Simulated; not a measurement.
# LiOs3: candidate structures

Which of 2 starting structures gives the lowest energy for LiOs3? Each is relaxed alike.

Program: an electronic-structure code. Level of theory: DFT PBE, scalar-relativistic, plane waves, PAW. These are calculated values, not measurements.

1 further run of the same task is left out (it didn't finish).

## 1. Starting point

It takes space group P6_3/mmc (No. 194, hexagonal). The conventional cell has a = 5.336 Å, b = 5.336 Å, c = 4.283 Å, α = 90.00°, β = 90.00°, γ = 120.00°. Li (site symmetry -6m2) is surrounded by 12 Os at 2.64 to 2.67 Å. Os (site symmetry mm2) is surrounded by 4 Li at 2.64 to 2.67 Å and 8 Os at 2.64 to 2.67 Å.

Structure file:

```cif
data_structure
_symmetry_space_group_name_H-M 'P6_3/mmc'
_symmetry_Int_Tables_number 194
_cell_length_a 5.3359
_cell_length_b 5.3359
_cell_length_c 4.2829
_cell_angle_alpha 90.000
_cell_angle_beta 90.000
_cell_angle_gamma 120.000
_cell_volume 105.61
loop_
_atom_site_label
_atom_site_type_symbol
_atom_site_symmetry_multiplicity
_atom_site_Wyckoff_symbol
_atom_site_fract_x
_atom_site_fract_y
_atom_site_fract_z
_atom_site_occupancy
Li1 Li 2 c 0.33333 0.66667 0.25000 1
Os1 Os 6 h 0.83300 0.66600 0.25000 1
```

This is candidate A: Ni3Sn (D0_19) type (P6_3/mmc, No. 194).

## 2. Probe: one point at the start (candidate A)

Input file input.yaml:

```yaml
crystal:
  lattice:
    - [5.3359289219, 0.0, 0.0]
    - [-2.667964461, 4.6210499992, 0.0]
    - [0.0, 0.0, 4.2829062527]
  atoms:
    - { symbol: Li, position: [0.3333333333, 0.6666666667, 0.25] }
    - { symbol: Li, position: [0.6666666667, 0.3333333333, 0.75] }
    - { symbol: Os, position: [0.833, 0.666, 0.25] }
    - { symbol: Os, position: [0.167, 0.833, 0.75] }
    - { symbol: Os, position: [0.334, 0.167, 0.25] }
    - { symbol: Os, position: [0.167, 0.334, 0.75] }
    - { symbol: Os, position: [0.833, 0.167, 0.25] }
    - { symbol: Os, position: [0.666, 0.833, 0.75] }
basis:
  ecutwfc: 420
kpoints:
  mp_grid: { grid: [6, 6, 4] }
hamiltonian:
  xc: pbe
scf:
  occupations: { method: gaussian, width: 0.1 }
  lower_state_search: "off"
output:
  forces: true
  stress: true
  eigenvalues: true
```

Command:

```
$ dft run input.yaml --threads 1 --pin off --max-ram 2560MiB --backend cpu --events-out ev --progress --plain --runs-dir out
```

Log, cut to the lines that bear on the results:

```text
Warning: RAYON_NUM_THREADS=1 ignored (pool sized by the plan → 1); use --threads N
[...]
Pseudopotentials: kind: paw
Pseudopotential: Li, paw, valence charge 3, recommended cutoff 420 eV (normal), Li.paw
Pseudopotential: Os, paw, valence charge 16, recommended cutoff 420 eV (normal), Os.paw
Functional definition: PBE
[...]
Crystal: 8 atoms, lattice volume = 105.606 Å³
Basis set: ecut = 420 eV, 2061 PW (Γ), exchange–correlation on 72×72×60 points (8 copies of the dense FFT grid, shifted against one another)
Bands: 62, of which v1, the nominal top of the filled ones, is band 51 counted from 1 (50 counted from 0)
Symmetry: 24 space group operations
Space group: P63/mmc (ITA 194), of the structure as read, at distance tolerance 4.7e-5 Å
[...]
Entropy (-TS):   -0.030180 eV (-3.772 meV/atom)
Fermi energy:    21.145169 eV
[...]
--- Forces (eV/Å), atoms counted from 1 ---
  atom   1  Li     0.00000000     0.00000000     0.00000000
  atom   2  Li    -0.00000000    -0.00000000     0.00000000
  atom   3  Os     0.00000000    -1.90195689     0.00000000
  atom   4  Os     1.64714298    -0.95097844     0.00000000
  atom   5  Os     1.64714298     0.95097844     0.00000000
  atom   6  Os    -0.00000000     1.90195689     0.00000000
  atom   7  Os    -1.64714298     0.95097844     0.00000000
  atom   8  Os    -1.64714298    -0.95097844     0.00000000
[...]
--- Stress (GPa, compression-positive) ---
        8.289699       0.000000       0.000000
        0.000000       8.289699       0.000000
        0.000000       0.000000       7.139556
  P = ⅓ Tr σ = 7.9063 GPa (79.063 kbar)
--- Band table (eV; the first three rows and the last of 21) ---
[...]
```

Wall time 6.4 s (1 thread of Arm Neoverse V1, shared host); peak memory 0.4 GiB.

The probe gives pressure 7.9 GPa, largest force 1.90 eV/Å, gap on this mesh none (metal). With stress or forces this large, a rough relaxation on a coarse mesh goes ahead of the careful one.

(Continued in part 2 of 4.)
